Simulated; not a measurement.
**PbO: a trial structure relaxed**

Aim: relax a trial structure of PbO and see where it ends.

Program: an electronic-structure code. Level of theory: DFT PBE, scalar-relativistic, plane waves, PAW. These are calculated values, not measurements.

### Step 1. The system as given

Symmetry: Pm-3m, No. 221, cubic system. The conventional cell has a = 3.460 Å, b = 3.460 Å, c = 3.460 Å, α = 90.00°, β = 90.00°, γ = 90.00°. Around Pb (site symmetry m-3m) lie 8 O at 3.00 Å. O (site symmetry m-3m) has 8 Pb at 3.00 Å as nearest neighbours.

Coordinates:

```cif
data_structure
_symmetry_space_group_name_H-M 'Pm-3m'
_symmetry_Int_Tables_number 221
_cell_length_a 3.4602
_cell_length_b 3.4602
_cell_length_c 3.4602
_cell_angle_alpha 90.000
_cell_angle_beta 90.000
_cell_angle_gamma 90.000
_cell_volume 41.43
loop_
_atom_site_label
_atom_site_type_symbol
_atom_site_symmetry_multiplicity
_atom_site_Wyckoff_symbol
_atom_site_fract_x
_atom_site_fract_y
_atom_site_fract_z
_atom_site_occupancy
Pb1 Pb 1 b 0.50000 0.50000 0.50000 1
O1 O 1 a 0.00000 0.00000 0.00000 1
```

Recipe of the guess: random cell by space group and Wyckoff sites (Pm-3m, No. 221). Lengths come from tabulated atomic sizes and are only a guess.

### Step 2. The guess as it stands, on a coarse mesh

Input file input.yaml:

```yaml
crystal:
  lattice:
    - [3.46023985, 0.0, 0.0]
    - [0.0, 3.46023985, 0.0]
    - [0.0, 0.0, 3.46023985]
  atoms:
    - { symbol: Pb, position: [0.5, 0.5, 0.5] }
    - { symbol: O, position: [0.0, 0.0, 0.0] }
basis:
  ecutwfc: 420
kpoints:
  mp_grid: { grid: [6, 6, 6] }
hamiltonian:
  xc: pbe
scf:
  occupations: { method: gaussian, width: 0.1 }
  lower_state_search: "off"
output:
  forces: true
  stress: true
  eigenvalues: true
```

Command:

```console
$ dft run input.yaml --threads 1 --pin off --max-ram 2048MiB --backend cpu --events-out ev --progress --plain --runs-dir out
```

The program printed, shortened:

```text
Warning: RAYON_NUM_THREADS=1 ignored (pool sized by the plan → 1); use --threads N
[...]
Pseudopotentials: kind: paw
Pseudopotential: Pb, paw, valence charge 14, recommended cutoff 420 eV (normal), Pb.paw
Pseudopotential: O, paw, valence charge 6, recommended cutoff 420 eV (normal), O.paw
Functional definition: PBE
[...]
Crystal: 2 atoms, lattice volume = 41.430 Å³
Basis set: ecut = 420 eV, 799 PW (Γ), exchange–correlation on 48×48×48 points (8 copies of the dense FFT grid, shifted against one another)
Bands: 14, of which v1, the nominal top of the filled ones, is band 10 counted from 1 (9 counted from 0)
Symmetry: 48 space group operations
Space group: Pm-3m (ITA 221), of the structure as read, at distance tolerance 3.5e-5 Å
[...]
SCF converged after 6 iterations
Free energy (F): -12472.173992 eV
[...]
E sigma→0 (E₀):  -12472.173373 eV
Entropy (-TS):   -0.001237 eV (-0.619 meV/atom)
Fermi energy:    7.591660 eV
[...]
--- Forces (eV/Å), atoms counted from 1 ---
  atom   1  Pb     0.00000000     0.00000000     0.00000000
  atom   2  O     -0.00000000    -0.00000000    -0.00000000
[...]
--- Stress (GPa, compression-positive) ---
      -12.189884       0.000000       0.000000
        0.000000     -12.189884       0.000000
        0.000000       0.000000     -12.189884
  P = ⅓ Tr σ = -12.1899 GPa (-121.899 kbar)
--- Band table (eV; the first three rows and the last of 20) ---
  k-point 0: bands = ["-9.0851", "-9.0851", "-8.7408", "-8.7408", "-8.7408", "-8.2331", "-0.6368", "6.6163", "6.6163", "6.6163", "14.3729", "14.3729", "14.3729", "16.5799"]
[...]
```

Wall time 0.96 s (1 thread of Intel Xeon Platinum 8259CL at 2.50GHz (Skylake/Cascade Lake), shared host); peak memory 0.35 GiB.

From the probe: pressure -12.2 GPa, largest force 0.00 eV/Å, gap on this mesh 0.19 eV. A guess like this is first relaxed loosely on the coarse mesh.

(Part 1 of 3 ends here.)
